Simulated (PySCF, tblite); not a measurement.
# CH6O4TiZn, a small molecule taken as a stand-in for a surface group (titanium hydroxide): NMR shifts, core binding energies and electronic excitations, part 2 of 2

tblite 0.8.0 and PySCF 2.14.0. Atoms count from 0, parts from 1. The steps go on from the part before.

## 5. Core holes by ΔSCF: SCAN, X2C

The job: settings as JSON, then the geometry in Å.

```
{"job": {"kind": "xps", "holes": 5}, "charge": 0, "multiplicity": 1}
O      2.875182    -0.621926    -1.065030
Ti     1.423148    -1.054958    -0.092950
O      0.777713     0.398267     0.985964
O      1.672533    -2.575397     0.839568
O     -0.008730    -1.031459    -0.997134
Zn    -0.935327     0.448834    -0.136696
C     -2.491487     1.611386    -0.064038
H      2.895402    -0.325927    -1.979592
H      1.151857     0.896418     1.715664
H      1.061578    -3.310989     0.938519
H     -2.981232     1.547897     0.920357
H     -2.199818     2.661193    -0.224839
H     -3.230247     1.339724    -0.832615
```

With the program's defaults for keys left out, this is: delta-SCF UKS SCAN, pcX-2 on the ionised atom, pcseg-1 elsewhere, spin-free X2C.

The log of the run:

```text
ground state, core basis on atom 0 (O), 193 functions
  cycle   1  E = -2987.82133454  |g| = 2.01e+00
  cycle   2  E = -2973.62320711  |g| = 8.02e+00
  cycle   3  E = -2987.87199215  |g| = 1.71e+00
  cycle   4  E = -2988.27573948  |g| = 1.20e+00
  cycle   5  E = -2988.46191232  |g| = 6.20e-01
  cycle   6  E = -2988.51625906  |g| = 3.85e-01
  cycle   7  E = -2988.54287749  |g| = 1.52e-01
  cycle   8  E = -2988.54709605  |g| = 2.54e-02
  cycle   9  E = -2988.54720403  |g| = 1.35e-02
  cycle  10  E = -2988.54722683  |g| = 4.35e-03
  cycle  11  E = -2988.54723437  |g| = 1.82e-03
  cycle  12  E = -2988.54723377  |g| = 4.53e-04
  E(ground) = -2988.65134022 Eh
hole in O 1s of atom 0
  cycle   1  E = -2967.95896338  |g| = 2.23e+00
  cycle   2  E = -2965.04459649  |g| = 2.87e+00
  cycle   3  E = -2967.95105831  |g| = 1.21e+00
  cycle   4  E = -2966.28874742  |g| = 2.81e+00
  cycle   5  E = -2968.44889392  |g| = 9.68e-01
  cycle   6  E = -2968.66662482  |g| = 5.80e-01
  cycle   7  E = -2968.77299558  |g| = 2.30e-01
  cycle   8  E = -2968.79015691  |g| = 1.21e-01
  cycle   9  E = -2968.79563911  |g| = 4.91e-02
  cycle  10  E = -2968.79676460  |g| = 9.34e-03
  cycle  11  E = -2968.79679123  |g| = 4.01e-03
  cycle  12  E = -2968.79680136  |g| = 7.75e-04
  cycle  13  E = -2968.79680073  |g| = 4.10e-04
  E(ion) = -2968.90260342 Eh   <S^2> = 0.7622   hole on atom = 1.000   binding energy = 537.391 eV
ground state, core basis on atom 2 (O), 193 functions
  cycle   1  E = -2988.54339246  |g| = 1.33e-01
  cycle   2  E = -2988.53273752  |g| = 2.47e-01
  cycle   3  E = -2988.54348037  |g| = 8.81e-02
  cycle   4  E = -2988.54339354  |g| = 9.10e-02
  cycle   5  E = -2988.54516771  |g| = 9.17e-03
  cycle   6  E = -2988.54518402  |g| = 3.56e-03
  cycle   7  E = -2988.54518654  |g| = 1.15e-03
  cycle   8  E = -2988.54518654  |g| = 3.83e-04
  E(ground) = -2988.64977668 Eh
hole in O 1s of atom 2
  cycle   1  E = -2967.92924153  |g| = 2.23e+00
  cycle   2  E = -2966.39342014  |g| = 2.63e+00
  cycle   3  E = -2968.11151417  |g| = 1.11e+00
  cycle   4  E = -2966.62195913  |g| = 2.57e+00
  cycle   5  E = -2968.58231437  |g| = 6.73e-01
  cycle   6  E = -2968.64634577  |g| = 5.43e-01
  cycle   7  E = -2968.74795245  |g| = 1.83e-01
  cycle   8  E = -2968.76316483  |g| = 3.50e-02
  cycle   9  E = -2968.76365213  |g| = 1.95e-02
  cycle  10  E = -2968.76379360  |g| = 2.67e-03
  cycle  11  E = -2968.76379747  |g| = 1.70e-03
  cycle  12  E = -2968.76379758  |g| = 5.69e-04
  cycle  13  E = -2968.76379868  |g| = 5.42e-04
  cycle  14  E = -2968.76379691  |g| = 2.22e-04
  E(ion) = -2968.86957397 Eh   <S^2> = 0.7620   hole on atom = 1.000   binding energy = 538.247 eV
ground state, core basis on atom 3 (O), 193 functions
  cycle   1  E = -2988.54610344  |g| = 1.24e-01
  cycle   2  E = -2988.53978485  |g| = 2.00e-01
  cycle   3  E = -2988.54680804  |g| = 5.73e-02
  cycle   4  E = -2988.54704602  |g| = 4.53e-02
  cycle   5  E = -2988.54742800  |g| = 1.15e-02
  cycle   6  E = -2988.54745516  |g| = 2.99e-03
  cycle   7  E = -2988.54745698  |g| = 8.92e-04
  cycle   8  E = -2988.54745723  |g| = 2.55e-04
  E(ground) = -2988.65141367 Eh
hole in O 1s of atom 3
  cycle   1  E = -2967.95972015  |g| = 2.23e+00
  cycle   2  E = -2965.02928544  |g| = 2.88e+00
  cycle   3  E = -2967.94777854  |g| = 1.21e+00
  cycle   4  E = -2966.28682118  |g| = 2.82e+00
  cycle   5  E = -2968.44281041  |g| = 9.79e-01
  cycle   6  E = -2968.66689396  |g| = 5.82e-01
  cycle   7  E = -2968.77365065  |g| = 2.32e-01
  cycle   8  E = -2968.79105541  |g| = 1.22e-01
  cycle   9  E = -2968.79665871  |g| = 4.90e-02
  cycle  10  E = -2968.79777622  |g| = 9.49e-03
  cycle  11  E = -2968.79780440  |g| = 4.03e-03
  cycle  12  E = -2968.79781251  |g| = 7.96e-04
  cycle  13  E = -2968.79781273  |g| = 4.14e-04
  E(ion) = -2968.90296682 Eh   <S^2> = 0.7622   hole on atom = 1.000   binding energy = 537.383 eV
ground state, core basis on atom 4 (O), 193 functions
  cycle   1  E = -2988.54534288  |g| = 1.50e-01
  cycle   2  E = -2988.52300430  |g| = 3.58e-01
  cycle   3  E = -2988.54590486  |g| = 1.00e-01
  cycle   4  E = -2988.54576834  |g| = 1.01e-01
  cycle   5  E = -2988.54798942  |g| = 1.18e-02
  cycle   6  E = -2988.54800935  |g| = 5.42e-03
  cycle   7  E = -2988.54801502  |g| = 9.58e-04
  cycle   8  E = -2988.54801500  |g| = 3.78e-04
  E(ground) = -2988.65155649 Eh
hole in O 1s of atom 4
  cycle   1  E = -2967.96632597  |g| = 2.25e+00
  cycle   2  E = -2967.04177613  |g| = 2.50e+00
  cycle   3  E = -2968.39254215  |g| = 9.32e-01
  cycle   4  E = -2966.40666819  |g| = 2.67e+00
  cycle   5  E = -2968.66132142  |g| = 6.72e-01
  cycle   6  E = -2968.76810086  |g| = 3.54e-01
  cycle   7  E = -2968.83089063  |g| = 7.70e-02
  cycle   8  E = -2968.83240071  |g| = 5.18e-02
  cycle   9  E = -2968.83341309  |g| = 1.55e-02
  cycle  10  E = -2968.83352724  |g| = 4.21e-03
  cycle  11  E = -2968.83352837  |g| = 3.76e-03
  cycle  12  E = -2968.83353418  |g| = 1.25e-03
  cycle  13  E = -2968.83353503  |g| = 7.68e-04
  cycle  14  E = -2968.83353542  |g| = 1.50e-04
  E(ion) = -2968.93770631 Eh   <S^2> = 0.7683   hole on atom = 1.000   binding energy = 536.441 eV
ground state, core basis on atom 6 (C), 193 functions
  cycle   1  E = -2988.51217591  |g| = 1.49e-01
  cycle   2  E = -2988.47358778  |g| = 4.47e-01
  cycle   3  E = -2988.51437464  |g| = 7.56e-02
  cycle   4  E = -2988.51531146  |g| = 4.31e-02
  cycle   5  E = -2988.51572296  |g| = 1.28e-02
  cycle   6  E = -2988.51575589  |g| = 2.56e-03
  cycle   7  E = -2988.51575699  |g| = 1.18e-03
  cycle   8  E = -2988.51575490  |g| = 3.20e-04
  E(ground) = -2988.62334306 Eh
hole in C 1s of atom 6
  cycle   1  E = -2977.28786034  |g| = 1.50e+00
  cycle   2  E = -2976.75429015  |g| = 1.73e+00
  cycle   3  E = -2977.83415438  |g| = 2.94e-01
  cycle   4  E = -2977.85373380  |g| = 1.78e-01
  cycle   5  E = -2977.86385359  |g| = 9.54e-02
  cycle   6  E = -2977.86704395  |g| = 3.54e-02
  cycle   7  E = -2977.86745456  |g| = 1.56e-02
  cycle   8  E = -2977.86746813  |g| = 1.48e-02
  cycle   9  E = -2977.86754215  |g| = 6.24e-03
  cycle  10  E = -2977.86756108  |g| = 1.07e-03
  cycle  11  E = -2977.86756169  |g| = 8.80e-04
  cycle  12  E = -2977.86756320  |g| = 4.65e-04
  E(ion) = -2977.97392797 Eh   <S^2> = 0.7686   hole on atom = 1.000   binding energy = 289.785 eV
```

Run time: 58 s. Hardware: 1 thread of Intel Xeon Platinum 8375C at 2.90GHz, shared host; peak memory 0.74 GiB.

The holes in one table. −ε is the ground-state orbital energy:

```tsv
hole	stands for	environment	ΔSCF (eV)	−ε (eV)	⟨S²⟩
O1s on O0	O0	oxygen bonded to Ti, H	537.39	516.2	0.762
O1s on O2	O2	oxygen bonded to Ti, Zn, H	538.25	517.0	0.762
O1s on O3	O3	oxygen bonded to Ti, H	537.38	516.2	0.762
O1s on O4	O4	oxygen bonded to Ti, Zn	536.44	516.0	0.768
C1s on C6	C6	carbon bonded to Zn, 3 H	289.79	273.2	0.769
```

## 6. Ultraviolet spectrum: CAM-B3LYP/def2-SVPD

Settings changed since step 5:

```diff
@@ -1,2 +1,2 @@
-{"job": {"kind": "xps", "holes": 5}, "charge": 0, "multiplicity": 1}
+{"job": {"kind": "uv", "xc": "CAM-B3LYP", "basis": "def2-SVPD", "nstates": 6, "ntriplets": 2, "ip": true}, "charge": 0, "multiplicity": 1}
 O      2.875182    -0.621926    -1.065030
```

Method: TDDFT CAM-B3LYP/def2-SVPD, vertical, gas phase, core orbitals frozen in the response.

The log of the run:

```text
coarse grid: 55624 points
cycle   1  E = -2970.5689791861  dE =  1.951e-01  |g| = 1.763e+00  |ddm| = 4.728e+00
cycle   2  E = -2964.2413072854  dE =  6.328e+00  |g| = 6.634e+00  |ddm| = 4.819e+00
cycle   3  E = -2970.9839359899  dE = -6.743e+00  |g| = 1.052e+00  |ddm| = 3.536e+00
cycle   4  E = -2971.1434679964  dE = -1.595e-01  |g| = 4.592e-01  |ddm| = 1.146e+00
cycle   5  E = -2971.1802710155  dE = -3.680e-02  |g| = 1.125e-01  |ddm| = 3.226e-01
cycle   6  E = -2971.1828411341  dE = -2.570e-03  |g| = 3.738e-02  |ddm| = 1.314e-01
cycle   7  E = -2971.1830916137  dE = -2.505e-04  |g| = 1.514e-02  |ddm| = 3.966e-02
cycle   8  E = -2971.1831291518  dE = -3.754e-05  |g| = 2.368e-03  |ddm| = 1.577e-02
cycle   9  E = -2971.1831307615  dE = -1.610e-06  |g| = 1.211e-03  |ddm| = 4.282e-03
final grid: 114568 points
cycle  10  E = -2971.1831964694  dE =  3.126e-07  |g| = 2.024e-03  |ddm| = 3.782e-03
cycle  11  E = -2971.1831940654  dE =  2.404e-06  |g| = 4.109e-03  |ddm| = 4.971e-03
cycle  12  E = -2971.1831972188  dE = -3.153e-06  |g| = 5.335e-04  |ddm| = 3.478e-03
cycle  13  E = -2971.1831972727  dE = -5.392e-08  |g| = 6.819e-05  |ddm| = 4.322e-04
cycle  14  E = -2971.1831972744  dE = -1.720e-09  |g| = 3.866e-05  |ddm| = 1.015e-04
cycle  15  E = -2971.1831972752  dE = -8.276e-10  |g| = 1.649e-05  |ddm| = 1.037e-04
converged SCF energy = -2971.1831972752

Static polarisability (au): isotropic 83.592, principal 68.352 76.297 106.129

Singlet excitations
state   eV       nm        f      main configurations
  1   5.8798    210.9   0.00017   H-2->L 0.27, H-2->L+1 0.27, H-1->L 0.17
  2   5.9883    207.0   0.03163   H-3->L 0.27, H-3->L+1 0.25, H->L 0.17
  3   6.1863    200.4   0.00061   H-3->L+2 0.32, H-1->L 0.19, H-1->L+1 0.19
  4   6.2493    198.4   0.01498   H-1->L+2 0.58, H-2->L+2 0.29
  5   6.3237    196.1   0.00922   H-3->L+2 0.25, H-1->L 0.14, H-2->L 0.13
  6   6.3513    195.2   0.00084   H-2->L+2 0.42, H-1->L+2 0.21

Triplet excitations (Tamm-Dancoff, eV): 5.5243 5.6863
Vertical ionisation energy (delta-SCF) = 10.2162 eV
Vertical electron affinity (delta-SCF) = -0.2526 eV
```

It took 5 min on 1 thread of Intel Xeon Platinum 8375C at 2.90GHz, shared host; peak memory 1.3 GiB.

The orbitals next to the gap, with their largest atomic shares:

```tsv
orbital	eV	atoms
HOMO−3	-10.62	O4 50 %, O3 12 %, O2 11 %
HOMO−2	-10.57	O4 36 %, O0 25 %, O3 22 %
HOMO−1	-10.36	O3 33 %, O0 32 %, O2 14 %
HOMO	-9.33	C6 47 %, Zn5 19 %, H10 7 %
LUMO	-0.26	Ti1 60 %, Zn5 12 %, O2 7 %
LUMO+1	0.13	Ti1 68 %, O4 7 %, O2 6 %
LUMO+2	0.15	Ti1 72 %, O3 6 %, O0 6 %
```

With each of the 6 states as a Gaussian band of 0.4 eV half-width at 1/e, the curve within the window shown has maxima at 203 nm (ε 2,000) L/(mol cm). Beyond the last state computed it falls off for lack of states. The curve at chosen wavelengths:

```tsv
nm	ε (L/mol/cm)
186	520
188	729
190	968
192	1219
194	1466
196	1686
198	1863
199	1931
201	2018
203	2036
205	1987
207	1879
209	1722
211	1532
213	1325
215	1114
217	911
219	726
221	564
222	493
224	370
226	271
228	195
230	137
232	94
234	64
```

Ground-state properties from the same run:

```tsv
property	computed
dipole moment (D)	1.74
polarisability (Å³)	12.39
HOMO–LUMO gap (eV)	9.07
−ε(HOMO) (eV)	9.33
```

## 7. Results

What follows sums up all 2 parts.

| quantity | value |
| --- | --- |
| point group | C1 |
| rotational constants (main isotopes) | 3.51, 0.78, 0.75 GHz |
| 13C shifts against TMS (PBE0/pcSseg-1) | -22.1 ppm |
| 1H shifts against TMS (PBE0/pcSseg-1) | 7.73, 7.60, 3.50, -0.23, -0.36, -0.37 ppm |
| 17O shifts against H2O (PBE0/pcSseg-1) | 727.1, 315.0, 312.8, 111.2 ppm |
| shieldings of Ti, Zn (PBE0/pcSseg-1) | Ti1 -235.1, Zn5 1689.0 ppm |
| O1s binding energies, SCAN/pcX-2 | O2 538.25, O0 537.39, O3 537.38, O4 536.44 eV |
| C1s binding energies, SCAN/pcX-2 | C6 289.79 eV |
| lowest singlet (CAM-B3LYP/def2-SVPD) | 5.88 eV (211 nm), f = 0.000 |
| brightest single state of those computed | state 2, 5.99 eV, f = 0.032 |
| lowest triplet | 5.52 eV |
| vertical ionisation energy (ΔSCF) | 10.22 eV |
| vertical electron affinity (ΔSCF) | -0.25 eV (unbound: the value hangs on the basis) |

In words: The optimisation took 37 steps and gained 0.460 eV; among the close pairs (by a distance rule), O2–Zn5 changed most, from 2.241 to 2.049 Å (PBE0/def2-SVP). No frequency check was run at this level, so the end point may be a saddle. At PBE0/pcSseg-1: Shielding is most anisotropic at O4 (span 1037 ppm, paramagnetic term -797 ppm). The O1s levels kept as sound span 1.81 eV, from O4 (oxygen bonded to Ti, Zn) up to O2 (oxygen bonded to Ti, Zn, H). The lowest singlet, at 5.88 eV, is HOMO−2→LUMO 0.27, HOMO−2→LUMO+1 0.27 and is dark; of the 6 states computed, the strongest absorption comes from state 2 at 5.99 eV. The lowest triplet lies 0.36 eV below the lowest singlet (triplets in Tamm-Dancoff, singlets in full TDDFT). ΔSCF puts the ionisation energy at 10.22 eV, 0.88 eV above −ε(HOMO). A capped cluster stands for the solid here, so long-range fields and strain are missing, and bands or shifts of the capping hydrogens have no counterpart in it.
